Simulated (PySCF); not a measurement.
# Changing the system itself: SiAs, part 2 of 3

PySCF 2.14.0; each run moves one setting of the base script, with the edits that it forces. Earlier steps stand in the parts before.

## (4) Electric field 0.05 a.u.

Variant 2 changes electric field: none → 0.05 a.u.; step after the SCF: optimize → analyze.

input.py reads:

```python
from pyscf import gto, scf

mol = gto.M(
    atom='Si 0 0 0; As 0 0 2.633',
    basis='x2c-svpall',
    charge=0,
    spin=1,
    verbose=4,
)
mf = scf.UHF(mol)
mf = mf.sfx2c1e()
field = 0.05  # electric field along z, atomic units
h = mf.get_hcore() + field*mol.intor('int1e_r')[2]
mf.get_hcore = lambda *args: h
e_nuc = mol.energy_nuc() - field*mol.atom_charges() @ mol.atom_coords()[:, 2]
mf.energy_nuc = lambda *args: e_nuc
mf = mf.newton()
mf.kernel()
mf.analyze()
print('orbital energies (hartree):', [e[max(0, n-3):n+3].round(4) for e, n in zip(mf.mo_energy, mol.nelec)])
```

On the command line:

```sh
$ OMP_NUM_THREADS=1 python input.py
```

Output:

```text
[... 4 set-up lines left out, the same as in an earlier log ...]
[INPUT] num. electrons = 47
[INPUT] charge = 0
[INPUT] spin (= nelec alpha-beta = 2S) = 1
[... 27 set-up lines left out, the same as in an earlier log ...]
number electrons alpha = 24  beta = 23
[... 23 set-up lines left out, the same as in an earlier log ...]
[... the frontier-level lines of each cycle are left out ...]
[... 1 set-up line left out, the same as in an earlier log ...]
[... 1 set-up line left out, the same as in an earlier log ...]
[... 1 set-up line left out, the same as in an earlier log ...]
Initial guess E= -2547.70641922889  |g|= 0.513241
macro= 0  E= -2548.03530777278  delta_E= -0.328889  |g|= 0.279181  3 KF 17 JK
macro= 1  E= -2548.10231330771  delta_E= -0.0670055  |g|= 0.130438  3 KF 19 JK
macro= 2  E= -2548.12177477705  delta_E= -0.0194615  |g|= 0.0199369  3 KF 11 JK
macro= 3  E= -2548.12211211384  delta_E= -0.000337337  |g|= 0.000241255  3 KF 13 JK
macro= 4  E= -2548.12211211385  delta_E= -2.72848e-12  |g|= 1.11352e-05  1 KF 2 JK
Canonicalize SCF orbitals
macro X = 5  E=-2548.12211211385  |g|= 1.11352e-05  total 14 KF 68 JK
converged SCF energy = -2548.12211211385  <S^2> = 1.7298867  2S+1 = 2.8141689
**** SCF Summaries ****
Total Energy =                       -2548.122112113846015
Nuclear Repulsion Energy =              84.642390293332710
One-electron Energy =                -3720.082469575491814
Two-electron Energy =                 1087.317967168312634
Two-electron Coulomb Energy =         1190.338936454499844
DFT Exchange-Correlation Energy =     -103.020969286187210
**** MO energy ****
                             alpha | beta                alpha | beta
MO #1   energy= -438.827571692367  | -438.831354692646  occ= 1 | 1
MO #2   energy= -68.8236465573189  | -68.8149316165918  occ= 1 | 1
MO #3   energy= -57.7086407203003  | -57.7097908768514  occ= 1 | 1
MO #4   energy= -50.4326392674907  | -50.434494602254   occ= 1 | 1
MO #5   energy= -50.4292878215011  | -50.4325962487491  occ= 1 | 1
MO #6   energy= -50.4269514094874  | -50.4323520888669  occ= 1 | 1
MO #7   energy= -8.22227547296179  | -8.22891314369371  occ= 1 | 1
MO #8   energy= -6.05807131486674  | -6.04690420839477  occ= 1 | 1
MO #9   energy= -5.89225163034738  | -5.89289032994591  occ= 1 | 1
MO #10  energy= -5.87828087886624  | -5.89144383658949  occ= 1 | 1
MO #11  energy= -5.87228063115005  | -5.88649304500623  occ= 1 | 1
MO #12  energy= -4.14306331220049  | -4.12636871269001  occ= 1 | 1
MO #13  energy= -4.14278509468189  | -4.12175143730693  occ= 1 | 1
MO #14  energy= -4.13605965032141  | -4.12091177710774  occ= 1 | 1
MO #15  energy= -2.02598945497574  | -2.02771549826777  occ= 1 | 1
MO #16  energy= -2.02215076545266  | -2.02530583393702  occ= 1 | 1
MO #17  energy= -2.02027367270838  | -2.02339466820234  occ= 1 | 1
MO #18  energy= -2.00799613130116  | -2.01561402363048  occ= 1 | 1
MO #19  energy= -2.0076948418044   | -2.01523463308188  occ= 1 | 1
MO #20  energy= -0.620754516593618 | -0.685584808479589 occ= 1 | 1
MO #21  energy= -0.488192078437478 | -0.382018676340881 occ= 1 | 1
MO #22  energy= -0.214868029435435 | -0.254843699024701 occ= 1 | 1
MO #23  energy= -0.211517104652042 | -0.223513748882526 occ= 1 | 1
MO #24  energy= -0.208870983101746 | 0.0801632958208606 occ= 1 | 0
MO #25  energy= 0.105599690434223  | 0.160409749436409  occ= 0 | 0
MO #26  energy= 0.162125530615796  | 0.170778971581664  occ= 0 | 0
MO #27  energy= 0.202180061123015  | 0.21624807174816   occ= 0 | 0
MO #28  energy= 0.363193452695765  | 0.400623853478069  occ= 0 | 0
MO #29  energy= 0.549237135821241  | 0.531364331421397  occ= 0 | 0
MO #30  energy= 0.573266969406416  | 0.597673287950045  occ= 0 | 0
MO #31  energy= 0.632276111221109  | 0.649717488738393  occ= 0 | 0
MO #32  energy= 0.645228231491987  | 0.668139199540059  occ= 0 | 0
MO #33  energy= 0.658112120345493  | 0.703860401234811  occ= 0 | 0
MO #34  energy= 0.66620555646432   | 0.705978399600296  occ= 0 | 0
MO #35  energy= 0.706128774458471  | 0.726151253458373  occ= 0 | 0
MO #36  energy= 0.706251071493041  | 0.731567177962569  occ= 0 | 0
MO #37  energy= 0.764737930004382  | 0.745799856129537  occ= 0 | 0
MO #38  energy= 0.769791060985159  | 0.76305266620897   occ= 0 | 0
MO #39  energy= 0.777184239314378  | 0.774167729058585  occ= 0 | 0
MO #40  energy= 0.79142048957694   | 0.835567939268367  occ= 0 | 0
MO #41  energy= 0.804709004664779  | 0.835604759609856  occ= 0 | 0
MO #42  energy= 0.905026990090936  | 0.908944262824051  occ= 0 | 0
MO #43  energy= 0.911554662785434  | 0.933851890244191  occ= 0 | 0
MO #44  energy= 0.934584957953687  | 0.93564665198987   occ= 0 | 0
MO #45  energy= 1.19142898471554   | 1.19156516945842   occ= 0 | 0
MO #46  energy= 3.20075779733878   | 3.18091709205196   occ= 0 | 0
MO #47  energy= 3.20190429162536   | 3.18104176486379   occ= 0 | 0
MO #48  energy= 3.2266357398999    | 3.21910928628131   occ= 0 | 0
MO #49  energy= 3.25560541079104   | 3.22745030450336   occ= 0 | 0
MO #50  energy= 3.3810109680258    | 3.36431849884936   occ= 0 | 0

To work with the spin densities directly, `use mulliken_meta_spin()` only printing them here.

 ** Mulliken spin pop alpha/beta on meta-lowdin orthogonal AOs **
 ** Mulliken Spin Density (per AO)  **
spin_pop of  0 Si 1s        0.00000
spin_pop of  0 Si 2s        0.00002
spin_pop of  0 Si 3s        0.06432
spin_pop of  0 Si 4s        0.00603
spin_pop of  0 Si 2px       0.00000
spin_pop of  0 Si 2py       0.00000
spin_pop of  0 Si 2pz       0.00000
spin_pop of  0 Si 3px       0.91424
spin_pop of  0 Si 3py       0.90415
spin_pop of  0 Si 3pz       0.22555
spin_pop of  0 Si 4px       0.01089
spin_pop of  0 Si 4py       0.01107
spin_pop of  0 Si 4pz       0.00295
spin_pop of  0 Si 3dxy     -0.00000
spin_pop of  0 Si 3dyz      0.00019
spin_pop of  0 Si 3dz^2    -0.00208
spin_pop of  0 Si 3dxz     -0.00016
spin_pop of  0 Si 3dx2-y2   -0.00000
spin_pop of  1 As 1s        0.00000
spin_pop of  1 As 2s        0.00000
spin_pop of  1 As 3s        0.00000
spin_pop of  1 As 4s        0.00842
spin_pop of  1 As 5s       -0.00068
spin_pop of  1 As 2px       0.00000
spin_pop of  1 As 2py       0.00000
spin_pop of  1 As 2pz       0.00000
spin_pop of  1 As 3px      -0.00000
spin_pop of  1 As 3py       0.00000
spin_pop of  1 As 3pz      -0.00000
spin_pop of  1 As 4px      -0.62421
spin_pop of  1 As 4py      -0.20976
spin_pop of  1 As 4pz      -0.29724
spin_pop of  1 As 5px      -0.00433
spin_pop of  1 As 5py      -0.00178
spin_pop of  1 As 5pz      -0.00371
spin_pop of  1 As 3dxy     -0.00000
spin_pop of  1 As 3dyz     -0.00000
spin_pop of  1 As 3dz^2    -0.00000
spin_pop of  1 As 3dxz     -0.00001
spin_pop of  1 As 3dx2-y2   -0.00000
spin_pop of  1 As 4dxy     -0.00021
spin_pop of  1 As 4dyz      0.00067
spin_pop of  1 As 4dz^2    -0.00329
spin_pop of  1 As 4dxz     -0.00094
spin_pop of  1 As 4dx2-y2   -0.00003
spin_pop of  1 As 5dxy     -0.00000
spin_pop of  1 As 5dyz     -0.00000
spin_pop of  1 As 5dz^2    -0.00002
spin_pop of  1 As 5dxz     -0.00001
spin_pop of  1 As 5dx2-y2   -0.00001
 ** Mulliken Spin Density (per atom)  **
spin density of  0 Si =      2.13715
spin density of  1 As =     -1.13715
 ** Mulliken pop alpha/beta on meta-lowdin orthogonal AOs **
 ** Mulliken pop       alpha | beta **
pop of  0 Si 1s        1.00000 | 1.00000
pop of  0 Si 2s        1.00000 | 0.99998
pop of  0 Si 3s        0.92979 | 0.86547
pop of  0 Si 4s        0.01625 | 0.01022
pop of  0 Si 2px       1.00000 | 1.00000
pop of  0 Si 2py       1.00000 | 1.00000
pop of  0 Si 2pz       1.00000 | 1.00000
pop of  0 Si 3px       0.93153 | 0.01730
pop of  0 Si 3py       0.91141 | 0.00725
pop of  0 Si 3pz       0.68554 | 0.46000
pop of  0 Si 4px       0.01093 | 0.00003
pop of  0 Si 4py       0.01108 | 0.00001
pop of  0 Si 4pz       0.00951 | 0.00656
pop of  0 Si 3dxy      0.00001 | 0.00001
pop of  0 Si 3dyz      0.00033 | 0.00014
pop of  0 Si 3dz^2     0.00247 | 0.00456
pop of  0 Si 3dxz      0.00018 | 0.00033
pop of  0 Si 3dx2-y2    0.00000 | 0.00000
pop of  1 As 1s        1.00000 | 1.00000
pop of  1 As 2s        1.00000 | 1.00000
pop of  1 As 3s        0.99995 | 0.99995
pop of  1 As 4s        0.97684 | 0.96841
pop of  1 As 5s        0.00240 | 0.00308
pop of  1 As 2px       1.00000 | 1.00000
pop of  1 As 2py       1.00000 | 1.00000
pop of  1 As 2pz       1.00000 | 1.00000
pop of  1 As 3px       0.99999 | 0.99999
pop of  1 As 3py       0.99999 | 0.99999
pop of  1 As 3pz       1.00000 | 1.00000
pop of  1 As 4px       0.05619 | 0.68041
pop of  1 As 4py       0.07561 | 0.28538
pop of  1 As 4pz       0.36628 | 0.66352
pop of  1 As 5px       0.00007 | 0.00440
pop of  1 As 5py       0.00006 | 0.00185
pop of  1 As 5pz       0.00460 | 0.00831
pop of  1 As 3dxy      0.99997 | 0.99998
pop of  1 As 3dyz      0.99998 | 0.99998
pop of  1 As 3dz^2     0.99998 | 0.99998
pop of  1 As 3dxz      0.99998 | 0.99998
pop of  1 As 3dx2-y2    0.99998 | 0.99998
pop of  1 As 4dxy      0.00110 | 0.00131
pop of  1 As 4dyz      0.00153 | 0.00087
pop of  1 As 4dz^2     0.00499 | 0.00828
pop of  1 As 4dxz      0.00113 | 0.00207
pop of  1 As 4dx2-y2    0.00024 | 0.00026
pop of  1 As 5dxy      0.00005 | 0.00005
pop of  1 As 5dyz      0.00001 | 0.00001
pop of  1 As 5dz^2     0.00006 | 0.00007
pop of  1 As 5dxz      0.00001 | 0.00001
pop of  1 As 5dx2-y2    0.00001 | 0.00002
In total            24.00000 | 23.00000
 ** Mulliken atomic charges   ( Nelec_alpha | Nelec_beta ) **
charge of  0Si =     -0.88087  (     8.50901      6.37186 )
charge of  1As =      0.88087  (    15.49099     16.62814 )
Dipole moment(X, Y, Z, Debye):  0.00000,  0.00000, 14.81235
orbital energies (hartree): [array([-0.2149, -0.2115, -0.2089,  0.1056,  0.1621,  0.2022]), array([-0.382 , -0.2548, -0.2235,  0.0802,  0.1604,  0.1708])]
```

It took 1.4 s on 1 thread of Arm Neoverse V2, shared host.

This run: E(SCF) = -2548.122112 Eh (-3.1110 eV from the base), 5 macro-iterations, ⟨S²⟩ = 1.730, μ = 14.81 D.

⟨S²⟩ = 1.73 against 0.75 for a pure state: the determinant is spin-contaminated. The bond length is a typed value, not an optimised one.

## (5) Electric field 0.005 a.u.

Variant 3 changes electric field: none → 0.005 a.u.; step after the SCF: optimize → analyze.

input.py reads:

```python
from pyscf import gto, scf

mol = gto.M(
    atom='Si 0 0 0; As 0 0 2.633',
    basis='x2c-svpall',
    charge=0,
    spin=1,
    verbose=4,
)
mf = scf.UHF(mol)
mf = mf.sfx2c1e()
field = 0.005  # electric field along z, atomic units
h = mf.get_hcore() + field*mol.intor('int1e_r')[2]
mf.get_hcore = lambda *args: h
e_nuc = mol.energy_nuc() - field*mol.atom_charges() @ mol.atom_coords()[:, 2]
mf.energy_nuc = lambda *args: e_nuc
mf = mf.newton()
mf.kernel()
mf.analyze()
print('orbital energies (hartree):', [e[max(0, n-3):n+3].round(4) for e, n in zip(mf.mo_energy, mol.nelec)])
```

On the command line:

```sh
$ OMP_NUM_THREADS=1 python input.py
```

Output:

```text
[... 58 set-up lines left out, the same as in an earlier log ...]
[... the frontier-level lines of each cycle are left out ...]
[... 1 set-up line left out, the same as in an earlier log ...]
[... 1 set-up line left out, the same as in an earlier log ...]
[... 1 set-up line left out, the same as in an earlier log ...]
Initial guess E= -2547.90353279331  |g|= 0.200192
macro= 0  E= -2548.00395884675  delta_E= -0.100426  |g|= 0.0797703  4 KF 21 JK
macro= 1  E= -2548.00726908415  delta_E= -0.00331024  |g|= 0.000994926  4 KF 15 JK
macro= 2  E= -2548.00726928215  delta_E= -1.97999e-07  |g|= 1.34574e-05  2 KF 9 JK
macro= 3  E= -2548.00726928215  delta_E= 4.54747e-13  |g|= 3.61495e-06  1 KF 2 JK
Canonicalize SCF orbitals
macro X = 4  E=-2548.00726928215  |g|= 3.61495e-06  total 12 KF 52 JK
converged SCF energy = -2548.00726928215  <S^2> = 1.6988598  2S+1 = 2.7920314
**** SCF Summaries ****
Total Energy =                       -2548.007269282149537
Nuclear Repulsion Energy =              92.031228889012723
One-electron Energy =                -3731.949304777093857
Two-electron Energy =                 1091.910806605931839
Two-electron Coulomb Energy =         1194.985516228168763
DFT Exchange-Correlation Energy =     -103.074709622236924
**** MO energy ****
                             alpha | beta                alpha | beta
MO #1   energy= -438.850446331293  | -438.844845294596  occ= 1 | 1
MO #2   energy= -68.9460650121889  | -68.9517692873374  occ= 1 | 1
MO #3   energy= -57.73064313736    | -57.7289930935171  occ= 1 | 1
MO #4   energy= -50.4559260058999  | -50.4510478059875  occ= 1 | 1
MO #5   energy= -50.4558471357716  | -50.4495405189437  occ= 1 | 1
MO #6   energy= -50.4534589356151  | -50.4493882943552  occ= 1 | 1
MO #7   energy= -8.25147760073558  | -8.24154269603542  occ= 1 | 1
MO #8   energy= -6.17931833769859  | -6.1861443693384   occ= 1 | 1
MO #9   energy= -5.91811313886462  | -5.90419930793764  occ= 1 | 1
MO #10  energy= -5.91753652384164  | -5.90055161610887  occ= 1 | 1
MO #11  energy= -5.91023481541771  | -5.8998189243285   occ= 1 | 1
MO #12  energy= -4.25957455563613  | -4.27035400055721  occ= 1 | 1
MO #13  energy= -4.25330270599471  | -4.26295658299507  occ= 1 | 1
MO #14  energy= -4.24655581201415  | -4.2617551924606   occ= 1 | 1
MO #15  energy= -2.04716947401739  | -2.03852310592     occ= 1 | 1
MO #16  energy= -2.04713859240254  | -2.03808088437118  occ= 1 | 1
MO #17  energy= -2.04379728853758  | -2.03796703714051  occ= 1 | 1
MO #18  energy= -2.04304983866228  | -2.0376648426638   occ= 1 | 1
MO #19  energy= -2.04256285720602  | -2.03737686635739  occ= 1 | 1
MO #20  energy= -0.794953179833834 | -0.66305206251509  occ= 1 | 1
MO #21  energy= -0.508572653550202 | -0.541737176866181 occ= 1 | 1
MO #22  energy= -0.340475679163786 | -0.298260479052126 occ= 1 | 1
MO #23  energy= -0.336381638997968 | -0.291945751379976 occ= 1 | 1
MO #24  energy= -0.307575123762737 | -0.00734909301951207 occ= 1 | 0
MO #25  energy= 0.0231890170801557 | 0.0777264830155416 occ= 0 | 0
MO #26  energy= 0.0686563525232536 | 0.0903809380293478 occ= 0 | 0
MO #27  energy= 0.123143661729604  | 0.128717694125028  occ= 0 | 0
MO #28  energy= 0.30440046163003   | 0.291650831909573  occ= 0 | 0
MO #29  energy= 0.414685145489322  | 0.4491773463414    occ= 0 | 0
MO #30  energy= 0.496270467575755  | 0.495222032299357  occ= 0 | 0
MO #31  energy= 0.541213318212704  | 0.553352665244988  occ= 0 | 0
MO #32  energy= 0.559082243744098  | 0.567981677251109  occ= 0 | 0
MO #33  energy= 0.592320779234832  | 0.574717268253546  occ= 0 | 0
MO #34  energy= 0.592531062197439  | 0.594434004280455  occ= 0 | 0
MO #35  energy= 0.595733731749749  | 0.625442746711121  occ= 0 | 0
MO #36  energy= 0.626559581132641  | 0.627243304760859  occ= 0 | 0
MO #37  energy= 0.632842403160912  | 0.683824526847582  occ= 0 | 0
MO #38  energy= 0.645916120845928  | 0.712975765761044  occ= 0 | 0
MO #39  energy= 0.665655572623855  | 0.714951581876679  occ= 0 | 0
MO #40  energy= 0.695884099358265  | 0.730801376495009  occ= 0 | 0
MO #41  energy= 0.696546532629933  | 0.730859275476563  occ= 0 | 0
MO #42  energy= 0.80777421143262   | 0.8123736350995    occ= 0 | 0
MO #43  energy= 0.814823367583562  | 0.844306406891993  occ= 0 | 0
MO #44  energy= 0.838333048788595  | 0.844898910764154  occ= 0 | 0
MO #45  energy= 1.09333206360929   | 1.10676666917221   occ= 0 | 0
MO #46  energy= 3.14205752581788   | 3.18053684301244   occ= 0 | 0
MO #47  energy= 3.14205774966232   | 3.18053969103826   occ= 0 | 0
MO #48  energy= 3.17947327478438   | 3.20572139722405   occ= 0 | 0
MO #49  energy= 3.18204127190975   | 3.20779360886966   occ= 0 | 0
MO #50  energy= 3.31981267135095   | 3.33934660990692   occ= 0 | 0

To work with the spin densities directly, `use mulliken_meta_spin()` only printing them here.

 ** Mulliken spin pop alpha/beta on meta-lowdin orthogonal AOs **
 ** Mulliken Spin Density (per AO)  **
spin_pop of  0 Si 1s        0.00000
spin_pop of  0 Si 2s       -0.00000
spin_pop of  0 Si 3s       -0.00807
spin_pop of  0 Si 4s       -0.00071
spin_pop of  0 Si 2px      -0.00000
spin_pop of  0 Si 2py       0.00000
spin_pop of  0 Si 2pz      -0.00000
spin_pop of  0 Si 3px      -0.83442
spin_pop of  0 Si 3py      -0.04776
spin_pop of  0 Si 3pz      -0.24562
spin_pop of  0 Si 4px      -0.00184
spin_pop of  0 Si 4py      -0.00010
spin_pop of  0 Si 4pz      -0.00012
spin_pop of  0 Si 3dxy     -0.00004
spin_pop of  0 Si 3dyz      0.00087
spin_pop of  0 Si 3dz^2    -0.00123
spin_pop of  0 Si 3dxz      0.00027
spin_pop of  0 Si 3dx2-y2   -0.00008
spin_pop of  1 As 1s       -0.00000
spin_pop of  1 As 2s       -0.00000
spin_pop of  1 As 3s        0.00004
spin_pop of  1 As 4s        0.01476
spin_pop of  1 As 5s       -0.00043
spin_pop of  1 As 2px      -0.00000
spin_pop of  1 As 2py      -0.00000
spin_pop of  1 As 2pz       0.00000
spin_pop of  1 As 3px       0.00001
spin_pop of  1 As 3py       0.00001
spin_pop of  1 As 3pz       0.00000
spin_pop of  1 As 4px       0.93229
spin_pop of  1 As 4py       0.94827
spin_pop of  1 As 4pz       0.24134
spin_pop of  1 As 5px       0.00012
spin_pop of  1 As 5py       0.00006
spin_pop of  1 As 5pz       0.00008
spin_pop of  1 As 3dxy     -0.00004
spin_pop of  1 As 3dyz     -0.00003
spin_pop of  1 As 3dz^2    -0.00003
spin_pop of  1 As 3dxz     -0.00003
spin_pop of  1 As 3dx2-y2   -0.00004
spin_pop of  1 As 4dxy      0.00001
spin_pop of  1 As 4dyz      0.00164
spin_pop of  1 As 4dz^2     0.00008
spin_pop of  1 As 4dxz      0.00061
spin_pop of  1 As 4dx2-y2    0.00001
spin_pop of  1 As 5dxy      0.00002
spin_pop of  1 As 5dyz      0.00002
spin_pop of  1 As 5dz^2     0.00004
spin_pop of  1 As 5dxz      0.00001
spin_pop of  1 As 5dx2-y2    0.00002
 ** Mulliken Spin Density (per atom)  **
spin density of  0 Si =     -1.13885
spin density of  1 As =      2.13885
 ** Mulliken pop alpha/beta on meta-lowdin orthogonal AOs **
 ** Mulliken pop       alpha | beta **
pop of  0 Si 1s        1.00000 | 1.00000
pop of  0 Si 2s        0.99999 | 0.99999
pop of  0 Si 3s        0.93854 | 0.94661
pop of  0 Si 4s        0.00201 | 0.00272
pop of  0 Si 2px       1.00000 | 1.00000
pop of  0 Si 2py       0.99999 | 0.99999
pop of  0 Si 2pz       1.00000 | 1.00000
pop of  0 Si 3px       0.03155 | 0.86597
pop of  0 Si 3py       0.04528 | 0.09304
pop of  0 Si 3pz       0.37671 | 0.62234
pop of  0 Si 4px       0.00004 | 0.00188
pop of  0 Si 4py       0.00011 | 0.00021
pop of  0 Si 4pz       0.00032 | 0.00045
pop of  0 Si 3dxy      0.00051 | 0.00056
pop of  0 Si 3dyz      0.00092 | 0.00004
pop of  0 Si 3dz^2     0.00361 | 0.00483
pop of  0 Si 3dxz      0.00065 | 0.00038
pop of  0 Si 3dx2-y2    0.00095 | 0.00103
pop of  1 As 1s        1.00000 | 1.00000
pop of  1 As 2s        1.00000 | 1.00000
pop of  1 As 3s        0.99999 | 0.99995
pop of  1 As 4s        0.96567 | 0.95092
pop of  1 As 5s        0.00020 | 0.00064
pop of  1 As 2px       1.00000 | 1.00000
pop of  1 As 2py       1.00000 | 1.00000
pop of  1 As 2pz       1.00000 | 1.00000
pop of  1 As 3px       1.00000 | 0.99999
pop of  1 As 3py       1.00000 | 0.99999
pop of  1 As 3pz       1.00000 | 1.00000
pop of  1 As 4px       0.96647 | 0.03417
pop of  1 As 4py       0.95195 | 0.00368
pop of  1 As 4pz       0.70542 | 0.46409
pop of  1 As 5px       0.00012 | 0.00000
pop of  1 As 5py       0.00006 | 0.00000
pop of  1 As 5pz       0.00078 | 0.00070
pop of  1 As 3dxy      0.99994 | 0.99997
pop of  1 As 3dyz      0.99996 | 0.99999
pop of  1 As 3dz^2     0.99996 | 0.99999
pop of  1 As 3dxz      0.99996 | 0.99999
pop of  1 As 3dx2-y2    0.99994 | 0.99997
pop of  1 As 4dxy      0.00004 | 0.00003
pop of  1 As 4dyz      0.00171 | 0.00007
pop of  1 As 4dz^2     0.00524 | 0.00516
pop of  1 As 4dxz      0.00120 | 0.00059
pop of  1 As 4dx2-y2    0.00005 | 0.00003
pop of  1 As 5dxy      0.00002 | 0.00000
pop of  1 As 5dyz      0.00002 | 0.00000
pop of  1 As 5dz^2     0.00007 | 0.00004
pop of  1 As 5dxz      0.00002 | 0.00001
pop of  1 As 5dx2-y2    0.00002 | 0.00000
In total            24.00000 | 23.00000
 ** Mulliken atomic charges   ( Nelec_alpha | Nelec_beta ) **
charge of  0Si =      0.05877  (     6.40119      7.54004 )
charge of  1As =     -0.05877  (    17.59881     15.45996 )
Dipole moment(X, Y, Z, Debye):  0.00000,  0.00000,  0.34101
orbital energies (hartree): [array([-0.3405, -0.3364, -0.3076,  0.0232,  0.0687,  0.1231]), array([-0.5417, -0.2983, -0.2919, -0.0073,  0.0777,  0.0904])]
```

Run time: 1.3 s. Hardware: 1 thread of Arm Neoverse V2, shared host.

This run: E(SCF) = -2548.007269 Eh (+0.0140 eV from the base), 4 macro-iterations, ⟨S²⟩ = 1.699, μ = 0.34 D.

⟨S²⟩ = 1.70 against 0.75 for a pure state: the determinant is spin-contaminated. The bond length is a typed value, not an optimised one.

(Continued in part 3 of 3.)
